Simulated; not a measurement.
**C4H10O (1-methoxypropane) at HF/STO-3G**

Aim: the electronic atomisation energy of C4H10O (1-methoxypropane) at HF/STO-3G, from 4 runs. 

Program for the calculation: unnamed code.

## (1) The system as given

C4H10O: 15 atoms, total charge 0, spin state singlet. SMILES: `CCCOC`. The coordinates come from a PBE0-D4/def2-TZVP relaxation.

Bond lengths: C1–C2 1.519 Å, C2–C3 1.511 Å, C3–O4 1.405 Å, O4–C5 1.398 Å, C1–H6 1.094 Å, C1–H7 1.092 Å, C1–H8 1.091 Å, C2–H9 1.095 Å, C2–H10 1.095 Å, C3–H11 1.101 Å, C3–H12 1.103 Å, C5–H13 1.090 Å, C5–H14 1.100 Å, C5–H15 1.100 Å. Some angles: C1–C2–C3 113.1°, C2–C3–O4 109.3°, C3–O4–C5 112.5°, C1–C2–H9 110.3°, C1–C2–H10 110.2°, C3–C2–H9 107.9°, C3–C2–H10 108.5°, C2–C1–H6 111.0°, C2–C1–H7 111.3°, C2–C1–H8 110.8°.

## (2) A single-point energy at HF/STO-3G

input.yaml reads:

```yaml
crystal:
  periodic: [false, false, false]
  atoms:
    - symbol: C
      position_ang: [-1.590400, -0.737100, -1.038200]
    - symbol: C
      position_ang: [-0.374800, -1.300100, -0.322500]
    - symbol: C
      position_ang: [0.668700, -0.252100, -0.013200]
    - symbol: O
      position_ang: [0.125100, 0.699600, 0.865900]
    - symbol: C
      position_ang: [1.027900, 1.722200, 1.172200]
    - symbol: H
      position_ang: [-1.307900, -0.284600, -1.993300]
    - symbol: H
      position_ang: [-2.325800, -1.517900, -1.244000]
    - symbol: H
      position_ang: [-2.072400, 0.033100, -0.434200]
    - symbol: H
      position_ang: [0.098500, -2.077200, -0.931700]
    - symbol: H
      position_ang: [-0.676600, -1.776600, 0.615800]
    - symbol: H
      position_ang: [1.557900, -0.717300, 0.440900]
    - symbol: H
      position_ang: [0.998400, 0.242400, -0.942500]
    - symbol: H
      position_ang: [0.529400, 2.412500, 1.853400]
    - symbol: H
      position_ang: [1.931600, 1.331000, 1.661600]
    - symbol: H
      position_ang: [1.336500, 2.272200, 0.271500]
basis:
  gaussian:
    orbitals: STO-3G
hamiltonian:
  xc: hf
output: {orbitals: {seedname: orbitals}}
accuracy: high
```

Launch:

```bash
$ dft run input.yaml --threads 1 --pin off --max-ram 3480MiB --events-out events.jsonl --progress --plain --runs-dir runs
```

The program printed:

```text
Warning: RAYON_NUM_THREADS=1 ignored (pool sized by the plan → 1); use --threads N
Functional definition: HF
  name "HF"
  exchange = exact_x
  correlation = 0
750 factors; integrals over basis functions are off by at most 2.1e-9 eV
mean field evaluation 1: about -6237.2458 eV, gradient 2.3e1 eV
mean field evaluation 2: about -6237.6077 eV, gradient 2.2e1 eV
mean field evaluation 4: about -6239.3958 eV, gradient 1.4e0 eV
mean field evaluation 8: about -6239.4033 eV, gradient 3.4e-6 eV
mean field -6239.40325300 eV, -229.2938403282 hartree, gradient 1.7e-8 eV, S^2 0.000000; 0 other end points of the search recorded, 0 dependent functions left out
reference -6239.40325300 eV, -229.2938403282 hartree; 21, 21 occupied and 14, 14 virtual orbitals, 750 factors
Total energy: -6239.40325300 eV, -229.2938403282 hartree
```

Run time: 0.68 s. Hardware: 1 thread of Arm Neoverse V2, shared host.

## (3) The C atom at the same level

job.yaml reads:

```yaml
crystal:
  periodic: [false, false, false]
  atoms:
    - {symbol: C, position_ang: [0.000000, 0.000000, 0.000000]}
basis:
  gaussian:
    orbitals: STO-3G
magnetization:
  spin_polarized: true
  initial_magnetization: 2
hamiltonian:
  xc: hf
accuracy: high
```

Run the same way, it converges to -37.19839 Eh (log not shown).

## (4) The H atom, same level

in.yaml reads:

```yaml
crystal:
  periodic: [false, false, false]
  atoms:
    - {symbol: H, position_ang: [0.000000, 0.000000, 0.000000]}
basis:
  gaussian:
    orbitals: STO-3G
total_charge: 0
magnetization:
  spin_polarized: true
  initial_magnetization: 1
hamiltonian:
  xc: hf
accuracy: high
```

Run the same way, it converges to -0.46658 Eh (log not shown).

## (5) The O atom

job.yaml reads:

```yaml
crystal:
  periodic: [false, false, false]
  atoms:
    - {symbol: O, position_ang: [0.000000, 0.000000, 0.000000]}
basis:
  gaussian: {orbitals: STO-3G}
magnetization: {spin_polarized: true, initial_magnetization: 2}
hamiltonian: {xc: hf}
accuracy: high
```

Run the same way, it converges to -73.80415 Eh (log not shown).

## (6) Summary of results

Level: HF/STO-3G.

| quantity | value |
| --- | --- |
| molecule: total energy | -229.29384 Eh |
| molecule: HOMO energy | -8.93 eV |
| molecule: LUMO energy | 15.13 eV |
| molecule: HOMO–LUMO gap | 24.06 eV |
| C atom: total energy | -37.19839 Eh |
| C atom: ⟨S²⟩ | 2.000 |
| H atom: total energy | -0.46658 Eh |
| H atom: ⟨S²⟩ | 0.750 |
| O atom: total energy | -73.80415 Eh |
| O atom: ⟨S²⟩ | 2.000 |
| electronic atomisation energy | 55.247 eV |

**Reading.** Taking the molecule apart into free atoms costs 55.25 eV (5331 kJ/mol), before zero-point energy and without spin-orbit coupling. Hartree–Fock lacks the correlation of the bonding pairs, which as a rule makes this value much too low; in minimal bases other errors can mask that.
